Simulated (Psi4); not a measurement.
# B3LYP/6-31G(d) (Cartesian functions) run of BBr2F (dibromofluoroborane)

What is the vertical ionisation energy of BBr2F (dibromofluoroborane) at B3LYP/6-31G* (Cartesian functions)? 

Program for the calculation: Psi4 1.11.

## (1) The molecule

BBr2F has 4 atoms, charge 0, and is taken as a singlet. As SMILES, `FB(Br)Br`. The shape is that of a PBE0-D4/def2-TZVP optimisation.

Bond lengths: F1–B2 1.307 Å, B2–Br3 1.901 Å, B2–Br4 1.901 Å. Angles: F1–B2–Br3 119.1°, F1–B2–Br4 119.1°, Br3–B2–Br4 121.7°.

## (2) Energy and forces at B3LYP/6-31G(d) (Cartesian functions)

Contents of bbr2f.xyz:

```xyz
4
BBr2F
F      1.316550     0.465960     0.364370
B      0.123960     0.043770     0.034160
Br    -0.483040    -1.629420     0.701450
Br    -0.957470     1.119690    -1.099980
```

Contents of bbr2f_ase.py:

```python
import numpy as np
from ase.calculators.psi4 import Psi4
from ase.io import read

a = read('bbr2f.xyz')
calc = Psi4(atoms=a, method='b3lyp', basis='6-31G*', memory='2200MB', num_threads=1, charge=0, multiplicity=1, label='psi4-calc')
calc.psi4.set_options({'puream': False, 'e_convergence': 1e-09, 'd_convergence': 1e-08, 'scf_type': 'pk', 'dft_radial_points': 99, 'dft_spherical_points': 590})
a.calc = calc

forces = a.get_forces()
print(f'energy: {a.get_potential_energy():.6f} eV')
print('forces / eV A^-1')
print(np.round(forces, 5))
```

On the command line:

```sh
$ python bbr2f_ase.py
```

psi4-calc.dat:

```text
[...]
  Running in c1 symmetry.
[...]
  Nuclear repulsion =  430.663016420337158
[...]
  Multiplicity = 1
[...]
  Nalpha       = 42
  Nbeta        = 42
[...]
    Number of basis functions: 100
[...]
   @RKS iter   1: -5271.92376526934549   -2.39721e+00   2.31080e-02 DIIS/ADIIS
[...]
   @RKS iter  11: -5272.58310307519241    2.72848e-12   1.96057e-09 DIIS
[...]
    Orbital Energies [Eh]
    ---------------------
    Doubly Occupied:
       1A   -482.882023     2A   -482.882020     3A    -62.541291
       4A    -62.541289     5A    -56.361405     6A    -56.361403
       7A    -56.359380     8A    -56.359377     9A    -56.358708
      10A    -56.358705    11A    -24.749517    12A     -8.728948
      13A     -8.728945    14A     -6.914164    15A     -6.556442
      16A     -6.556438    17A     -6.548788    18A     -6.548784
      19A     -6.546606    20A     -6.546602    21A     -2.650874
      22A     -2.650870    23A     -2.648846    24A     -2.648820
      25A     -2.647154    26A     -2.647133    27A     -2.641032
      28A     -2.641029    29A     -2.640934    30A     -2.640931
      31A     -1.256080    32A     -0.826265    33A     -0.799668
      34A     -0.585790    35A     -0.504548    36A     -0.496290
[...]
  @RKS Final Energy: -5272.58310307519241
   => Energetics <=
    Nuclear Repulsion Energy =            430.6630164203371578
    One-Electron Energy =               -8194.0544087265097914
    Two-Electron Energy =                2649.3870753939308997
    DFT Exchange-Correlation Energy =    -158.5787861629507915
    Empirical Dispersion Energy =           0.0000000000000000
    VV10 Nonlocal Energy =                  0.0000000000000000
    Total Energy =                      -5272.5831030751924118
[...]
 Multipole Moments:
 ------------------------------------------------------------------------------------
     Multipole            Electronic (a.u.)      Nuclear  (a.u.)        Total (a.u.)
 ------------------------------------------------------------------------------------
 L = 1.  Multiply by 2.5417464519 to convert [e a0] to [Debye]
 Dipole X            :         -2.0686943            2.0637667           -0.0049276
 Dipole Y            :         -0.7322109            0.7303475           -0.0018634
 Dipole Z            :         -0.5725458            0.5710683           -0.0014775
 Magnitude           :                                                    0.0054714
[...]
  -Total Gradient:
     Atom            X                  Y                   Z
    ------   -----------------  -----------------  -----------------
       1       -0.004913670197    -0.001731565005    -0.001347627776
       2       -0.002013366296    -0.000736027218    -0.000582467749
       3        0.002385532918     0.007501240577    -0.003140151083
       4        0.004544862676    -0.005032478468     0.005071146297
[...]
```

The script printed:

```text
energy: -143474.294163 eV
forces / eV A^-1
[[ 0.25267  0.08904  0.0693 ]
 [ 0.10353  0.03785  0.02995]
 [-0.12267 -0.38573  0.16147]
 [-0.23371  0.25878 -0.26077]]
```

It took 22 s on 1 thread of AMD EPYC 7R43 (Zen 3), shared host; peak memory 0.86 GiB.

## (3) The doublet cation at the same level

Contents of input.in:

```
memory 2.2 GB

molecule geom {
  1 2
  F
  B 1 1.307499
  Br 2 1.900866 1 119.13251
  Br 2 1.900886 1 119.13227 3 179.97485
  symmetry c1
}

set {
  reference            uks
  puream               false
  e_convergence        1e-09
  d_convergence        1e-08
  scf_type             pk
  dft_radial_points    99
  dft_spherical_points 590
  maxiter              100
}

e_tot, wfn = gradient("b3lyp/6-31G*", return_wfn=True)
print_variables()
```

On the command line:

```sh
$ psi4 -n 1 input.in input.out
```

input.out, shortened:

```text
[...]
  Running in c1 symmetry.
[...]
  Nuclear repulsion =  430.662989381578996
[...]
  Multiplicity = 2
[...]
  Nalpha       = 42
  Nbeta        = 41
[...]
    Number of basis functions: 100
[...]
   @UKS iter   1: -5271.64056020660155   -2.11400e+00   2.23205e-02 ADIIS/DIIS
[...]
   @UKS iter  13: -5272.18829754244416   -3.63798e-12   3.57918e-09 DIIS
[...]
   @S^2 Observed:                7.531295762E-01
[...]
  @UKS Final Energy: -5272.18829754244416
   => Energetics <=
    Nuclear Repulsion Energy =            430.6629893815789956
    One-Electron Energy =               -8172.3548134352995476
    Two-Electron Energy =                2627.8029617846382280
    DFT Exchange-Correlation Energy =    -158.2994352733625192
    Empirical Dispersion Energy =           0.0000000000000000
    VV10 Nonlocal Energy =                  0.0000000000000000
    Total Energy =                      -5272.1882975424450706
[...]
 Multipole Moments:
 ------------------------------------------------------------------------------------
     Multipole            Electronic (a.u.)      Nuclear  (a.u.)        Total (a.u.)
 ------------------------------------------------------------------------------------
 L = 1.  Multiply by 2.5417464519 to convert [e a0] to [Debye]
 Dipole X            :          0.0002706           -0.0004002           -0.0001297
 Dipole Y            :          0.0000238           -0.0000116            0.0000122
 Dipole Z            :          2.4771954           -2.2624454            0.2147501
 Magnitude           :                                                    0.2147501
[...]
  -Total Gradient:
     Atom            X                  Y                   Z
    ------   -----------------  -----------------  -----------------
       1        0.000012807007    -0.000000755804    -0.014502662375
       2       -0.000021875851    -0.000003917887     0.037344280616
       3        0.000004810546     0.001337526253    -0.011424052886
       4        0.000004225431    -0.001332852098    -0.011420708987
[...]
```

Run time: 29 s. Hardware: 1 thread of AMD EPYC 7R43 (Zen 3), shared host; peak memory 0.83 GiB.

## (4) Outcome

At B3LYP/6-31G* (Cartesian functions):

```
                                          quantity           value
                       singlet BBr2F: total energy  -5272.58310 Eh
                      singlet BBr2F: dipole moment          0.01 D
                        singlet BBr2F: HOMO energy        -8.24 eV
                        singlet BBr2F: LUMO energy        -1.31 eV
                      singlet BBr2F: HOMO–LUMO gap         6.93 eV
           singlet BBr2F: largest force on an atom      0.436 eV/Å
                      doublet cation: total energy  -5272.18830 Eh
doublet cation: HOMO energy (highest over α and β)       -15.04 eV
 doublet cation: LUMO energy (lowest over α and β)       -13.25 eV
                              doublet cation: ⟨S²⟩           0.753
          doublet cation: largest force on an atom      1.920 eV/Å
vertical ionisation energy (to the doublet cation)       10.743 eV
```

In words: The vertical ionisation energy comes to 10.74 eV (248 kcal/mol). The largest force (singlet BBr2F) is 0.44 eV/Å: the shape isn't a stationary point for this species at this level. The negative HOMO energy of the first species, 8.24 eV, lies 2.50 eV below that difference.
